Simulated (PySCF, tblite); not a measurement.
**C₃H₉GaSi: geometry, infrared bands and NMR shifts**

Wanted: the infrared bands and NMR shifts of C₃H₉GaSi (`C[C@@H]1[SiH2][C@H]1[GaH2]`), by calculation.

Programs: tblite 0.8.0 and PySCF 2.14.0, with density-fitted response routines of our own. Each step states its level of theory. These are calculated values for one molecule in the gas phase, unless marked as measured. Atoms count from 0, in the outputs and in this text.

## 1. Starting geometry

14 atoms, charge 0, multiplicity 1; geometry from: force field or distance geometry start.

Bonds of the start (Å): C0–C1 1.49, C1–Si2 1.88, Si2–C3 1.85, C3–Ga4 1.99, C3–C1 1.50, C0–H5 1.12, C0–H6 1.10, C0–H7 1.11, C1–H8 1.11, Si2–H9 1.47, Si2–H10 1.44, C3–H11 1.10, Ga4–H12 1.64, Ga4–H13 1.56.

## 2. Optimising the geometry with GFN2-xTB

What the job is given:

```
{"job": {"kind": "relax", "xc": "GFN2-xTB", "basis": "xTB"}, "charge": 0, "multiplicity": 1}
C     -2.061900    -0.340000     0.287900
C     -0.588600    -0.551900     0.371000
Si     0.316800     1.063900     0.702700
C      0.337100    -0.113700    -0.729200
Ga     2.255400    -0.559800    -0.984300
H     -2.413500    -0.112100     1.328900
H     -2.631000    -1.187900    -0.110500
H     -2.228700     0.601300    -0.280400
H     -0.258700    -1.460800     0.924400
H     -0.453000     2.297800     0.464900
H      1.275000     0.986300     1.774700
H     -0.118800     0.232000    -1.668400
H      3.193500     0.756200    -0.715700
H      3.375800    -1.611900    -0.741300
```

Run with:

```console
$ OMP_NUM_THREADS=1 python probes_run.py task.json out
```

The driver reads the jobs from task.json and runs them one after another.

Output:

```text
step      E/eV     max force
  0    -375.95492    1.780
  1    -376.06739    0.867
  2    -376.12263    0.682
  3    -376.19869    0.567
  4    -376.23209    0.453
  5    -376.26888    0.422
  6    -376.29646    0.485
  7    -376.31888    0.355
  8    -376.33413    0.330
  9    -376.34748    0.313
 10    -376.36291    0.444
 11    -376.38417    0.502
 12    -376.40782    0.400
 13    -376.42998    0.394
 14    -376.45043    0.406
 15    -376.46976    0.388
 16    -376.48624    0.304
 17    -376.49832    0.357
 18    -376.50866    0.309
 19    -376.51949    0.315
 20    -376.52959    0.223
 21    -376.53859    0.318
 22    -376.54688    0.333
 23    -376.55465    0.236
 24    -376.56095    0.228
 25    -376.56543    0.141
 26    -376.56909    0.145
 27    -376.57317    0.207
 28    -376.57809    0.201
 29    -376.58362    0.186
 30    -376.58999    0.209
 31    -376.59834    0.239
 32    -376.61026    0.345
 33    -376.62633    0.436
 34    -376.64159    0.426
 35    -376.65208    0.293
 36    -376.65949    0.371
 37    -376.66531    0.376
 38    -376.67010    0.211
 39    -376.67456    0.116
 40    -376.67901    0.157
 41    -376.68366    0.193
 42    -376.68675    0.144
 43    -376.68880    0.102
 44    -376.69065    0.100
 45    -376.69195    0.086
 46    -376.69292    0.068
 47    -376.69360    0.062
 48    -376.69428    0.076
 49    -376.69521    0.094
 50    -376.69655    0.122
 51    -376.69806    0.125
 52    -376.69936    0.100
 53    -376.70040    0.089
 54    -376.70131    0.077
 55    -376.70231    0.095
 56    -376.70356    0.127
 57    -376.70522    0.126
 58    -376.70748    0.149
 59    -376.71073    0.153
 60    -376.71468    0.171
 61    -376.71849    0.192
 62    -376.72086    0.120
 63    -376.72254    0.108
 64    -376.72428    0.105
 65    -376.72698    0.127
 66    -376.72972    0.157
 67    -376.73317    0.172
 68    -376.73639    0.130
 69    -376.73868    0.097
 70    -376.74015    0.087
 71    -376.74143    0.085
 72    -376.74243    0.103
 73    -376.74328    0.063
 74    -376.74401    0.055
 75    -376.74510    0.065
 76    -376.74591    0.070
 77    -376.74715    0.066
 78    -376.74796    0.058
 79    -376.74854    0.054
 80    -376.74913    0.059
 81    -376.74984    0.053
 82    -376.75036    0.050
 83    -376.75068    0.049
 84    -376.75097    0.045
 85    -376.75133    0.049
 86    -376.75179    0.041
 87    -376.75213    0.036
 88    -376.75230    0.033
 89    -376.75253    0.032
 90    -376.75284    0.046
 91    -376.75318    0.049
 92    -376.75342    0.043
 93    -376.75357    0.033
 94    -376.75372    0.035
 95    -376.75391    0.038
 96    -376.75409    0.032
 97    -376.75420    0.028
 98    -376.75427    0.024
 99    -376.75434    0.022
100    -376.75441    0.018
101    -376.75446    0.013
102    -376.75449    0.012
103    -376.75452    0.013
104    -376.75457    0.017
105    -376.75465    0.023
106    -376.75477    0.022
107    -376.75486    0.020
108    -376.75492    0.019
109    -376.75497    0.017
110    -376.75504    0.020
111    -376.75513    0.021
112    -376.75521    0.013
113    -376.75524    0.012
114    -376.75525    0.012
115    -376.75526    0.011
116    -376.75528    0.010
117    -376.75530    0.012
118    -376.75533    0.014
119    -376.75535    0.010
120    -376.75535    0.005
```

Step by step: (not every step is listed)

```
step  energy from step 0 (eV)  largest force (eV/Å)
   0                   0.0000                1.7803
   1                  -0.1125                0.8667
   2                  -0.1677                0.6818
   3                  -0.2438                0.5669
   4                  -0.2772                0.4532
   5                  -0.3140                0.4222
   6                  -0.3415                0.4853
   7                  -0.3640                0.3549
   8                  -0.3792                0.3300
  18                  -0.5537                0.3086
  28                  -0.6232                0.2007
  38                  -0.7152                0.2111
  48                  -0.7394                0.0758
  58                  -0.7526                0.1485
  68                  -0.7815                0.1303
  78                  -0.7930                0.0585
  88                  -0.7974                0.0332
  98                  -0.7994                0.0242
 108                  -0.8000                0.0188
 115                  -0.8003                0.0110
 116                  -0.8004                0.0102
 117                  -0.8004                0.0122
 118                  -0.8004                0.0141
 119                  -0.8004                0.0100
 120                  -0.8004                0.0055
```

Distances of close pairs at the start and the end, largest changes first:

```
   bond  before (Å)  after (Å)  change (Å)
Ga4–H12       1.638      1.589      -0.049
 Si2–C3       1.854      1.896      +0.042
  C1–C3       1.503      1.542      +0.039
  C0–H5       1.122      1.089      -0.033
Ga4–H13       1.556      1.585      +0.029
  C0–H7       1.112      1.088      -0.024
 Si2–H9       1.474      1.454      -0.020
  C0–C1       1.491      1.509      +0.018
```

The next job starts from the end point, and lists it.

## 3. Infrared spectrum with GFN2-xTB

What the job is given:

```
{"job": {"kind": "ir", "xc": "GFN2-xTB", "basis": "xTB"}, "charge": 0, "multiplicity": 1}
C     -1.865476    -0.557967     0.060375
C     -0.431640    -0.284140     0.443313
Si     0.194169     1.389724     1.039190
C      0.463042     0.442838    -0.581285
Ga     2.152709    -0.580620    -0.873967
H     -2.434040    -0.913479     0.918381
H     -1.913768    -1.319726    -0.720015
H     -2.340770     0.345586    -0.316957
H      0.050985    -1.160824     0.890070
H     -0.769657     2.477678     1.002668
H      1.251609     1.424453     2.041822
H     -0.070646     0.841119    -1.444413
H      3.255239    -0.365779    -1.997978
H      2.457564    -1.739335     0.163462
```

Output:

```text
mode    cm-1     km/mol
  1      83.3      1.64
  2     135.7      0.06
  3     142.2      0.32
  4     190.9      0.07
  5     239.4      0.20
  6     299.3      4.44
  7     375.8     92.87
  8     394.4     25.49
  9     419.5    145.98
 10     473.2     38.12
 11     505.2    131.96
 12     583.9    109.21
 13     684.1    170.50
 14     692.6    346.40
 15     718.6     36.26
 16     724.6     86.26
 17     885.5     13.09
 18     933.5     55.23
 19     960.4     25.09
 20    1005.7     17.99
 21    1087.3     30.73
 22    1135.0      3.09
 23    1162.8      9.87
 24    1313.9      2.21
 25    1410.6      1.17
 26    1496.2      2.87
 27    1499.1      2.07
 28    1512.4    448.44
 29    1573.2    783.12
 30    2292.7    202.98
 31    2340.1    326.33
 32    2873.2     36.71
 33    2936.2     31.44
 34    2978.3     40.29
 35    3015.6     39.34
 36    3023.0     28.21
```

The strongest bands and the atoms that carry them (share of the mass-weighted mode):

```
cm⁻¹  km/mol                      atoms
 420   146.0         H12 38 %, H13 35 %
 505   132.0          H9 44 %, H10 43 %
 684   170.5  C1 26 %, C3 17 %, H9 11 %
 693   346.4         H13 43 %, H12 35 %
1512   448.4         H12 63 %, H13 35 %
1573   783.1         H13 63 %, H12 35 %
2293   203.0                   H10 94 %
2340   326.3                    H9 93 %
```

## 4. Shielding tensors: PBE0/pcSseg-1

The job, as its differences from that of step 3:

```diff
@@ -1,2 +1,2 @@
-{"job": {"kind": "ir", "xc": "GFN2-xTB", "basis": "xTB"}, "charge": 0, "multiplicity": 1}
+{"job": {"kind": "nmr", "xc": "PBE0", "basis": "pcSseg-1"}, "charge": 0, "multiplicity": 1}
 C     -1.865476    -0.557967     0.060375
```

Level: GIAO PBE0/pcSseg-1 NMR shielding, non-relativistic, gas phase.

Output:

```text
coarse grid: 51616 points
cycle   1  E = -2333.1530321981  dE = -2.337e-01  |g| = 1.024e+00  |ddm| = 3.443e+00
cycle   2  E = -2333.0210319510  dE =  1.320e-01  |g| = 1.286e+00  |ddm| = 1.478e+00
cycle   3  E = -2333.2567334776  dE = -2.357e-01  |g| = 1.665e-01  |ddm| = 1.097e+00
cycle   4  E = -2333.2637091347  dE = -6.976e-03  |g| = 6.986e-02  |ddm| = 2.359e-01
cycle   5  E = -2333.2646947137  dE = -9.856e-04  |g| = 7.369e-03  |ddm| = 6.506e-02
cycle   6  E = -2333.2647058233  dE = -1.111e-05  |g| = 2.414e-03  |ddm| = 1.036e-02
cycle   7  E = -2333.2647071788  dE = -1.355e-06  |g| = 7.131e-04  |ddm| = 2.828e-03
final grid: 107192 points
cycle   8  E = -2333.2646604228  dE =  5.775e-08  |g| = 9.559e-04  |ddm| = 2.164e-03
cycle   9  E = -2333.2646601703  dE =  2.525e-07  |g| = 1.379e-03  |ddm| = 2.082e-03
cycle  10  E = -2333.2646606563  dE = -4.860e-07  |g| = 8.660e-05  |ddm| = 1.225e-03
cycle  11  E = -2333.2646606581  dE = -1.812e-09  |g| = 1.865e-05  |ddm| = 9.618e-05
cycle  12  E = -2333.2646606582  dE = -9.913e-11  |g| = 4.394e-06  |ddm| = 2.601e-05
converged SCF energy = -2333.2646606582

GIAO shielding tensors (ppm)
atom      isotropic    diamagn.    paramagn.     s11        s22        s33       span
  0 C      165.440     244.343     -78.903    150.175    157.800    188.344     38.169
  1 C      171.146     253.987     -82.841    139.022    167.053    207.361     68.339
  2 Si     497.318     881.965    -384.647    392.644    415.331    683.979    291.335
  3 C      168.571     258.693     -90.122    121.585    167.963    216.164     94.579
  4 Ga    1127.073    2637.290   -1510.217    920.874   1112.524   1347.821    426.947
  5 H       29.700      28.530       1.170     24.465     26.820     37.816     13.352
  6 H       29.907      29.641       0.265     24.811     27.880     37.029     12.218
  7 H       31.113      30.173       0.940     26.215     29.319     37.805     11.590
  8 H       29.926      33.214      -3.287     22.950     29.182     37.647     14.698
  9 H       29.167      30.533      -1.365     23.695     27.080     36.727     13.031
 10 H       28.980      30.405      -1.425     23.209     26.817     36.914     13.705
 11 H       31.032      32.902      -1.870     25.670     28.278     39.146     13.476
 12 H       24.700      27.094      -2.394     18.954     20.531     34.614     15.660
 13 H       25.461      28.340      -2.879     21.059     21.361     33.963     12.905
```

Wall time 21 s (1 thread of Arm Neoverse V2, shared host); peak memory 0.7 GiB.

The references, computed at this level on geometries of the same kind, shield at (ppm): 1H TMS 31.72, 13C TMS 186.9, 29Si TMS 349.2. Their shielding less the atom's gives the shift. The references are single molecules in the gas phase. Atoms listed in one row are averaged.

```
     atoms                                                environment  σ (ppm)  δ (ppm)
        C0                                              methyl carbon    165.4     21.5
        C3                                 three-membered-ring carbon    168.6     18.4
        C1                                 three-membered-ring carbon    171.1     15.8
  H12, H13                               hydrogen on a Ga bonded to C    25.08     6.64
       H10  hydrogen on a silicon bonded to 2 C, in a 3-membered ring    28.98     2.74
        H9  hydrogen on a silicon bonded to 2 C, in a 3-membered ring    29.17     2.55
        H8                   hydrogen on a three-membered-ring carbon    29.93     1.79
H5, H6, H7                                hydrogen on a methyl carbon    30.24     1.48
       H11                   hydrogen on a three-membered-ring carbon    31.03     0.69
       Si2           silicon bonded to 2 C, 2 H, in a 3-membered ring    497.3   -148.2
       Ga4                                        Ga bonded to C, 2 H     1127        –
```

Charges from the same density, by scheme (e):

```
atoms  Mulliken    IAO  Hirshfeld  ESP fit
   C0     -0.18  -0.41      -0.12    -0.42
   C1     -0.47  -0.32      -0.12     0.05
  Si2      0.51   0.61       0.28     0.05
   C3     -0.76  -0.63      -0.24    -0.60
  Ga4      0.58   0.51       0.41     0.78
```

Mayer bond orders: C0–C1 1.05, C1–Si2 0.93, Si2–C3 0.92, C3–Ga4 0.79, C3–C1 0.82.

Ring of atoms C1, Si2, C3: NICS(0) -28.5, NICS(1) -8.3, NICS(1)zz -17.0 ppm (means of both faces).

In rings of three or four atoms NICS is ruled by the nearby σ bonds, so it says little on aromaticity.

## 5. Results

| quantity | value |
| --- | --- |
| strongest single infrared mode (GFN2-xTB) | 1573 cm⁻¹, 783 km/mol |
| zero-point energy (GFN2-xTB) | 60.2 kcal/mol |
| 13C shifts against TMS (PBE0/pcSseg-1) | 21.5, 18.4, 15.8 ppm |
| 1H shifts against TMS (PBE0/pcSseg-1, means over atoms taken as alike) | 6.64, 2.74, 2.55, 1.79, 1.48, 0.69 ppm |
| 29Si shifts against TMS (PBE0/pcSseg-1) | -148.2 ppm |
| shieldings of Ga (PBE0/pcSseg-1) | Ga4 1127.1 ppm |

Over 120 steps the energy fell by 0.800 eV; of the close pairs, Ga4–H12 changed most, 1.638 to 1.589 Å. All 36 modes are real, so the xTB geometry is a minimum. The strongest single mode, at 1573 cm⁻¹, moves mainly H13 and H12. GFN2-xTB is a fitted tight-binding method: band positions and strengths are rough. Its intensities can rank the bands wrongly. At PBE0/pcSseg-1: Shielding is most anisotropic at Ga4 (span 427 ppm, paramagnetic term -1510 ppm). Spin-orbit coupling is left out, which matters for shieldings and couplings at and beside the heavy atoms.
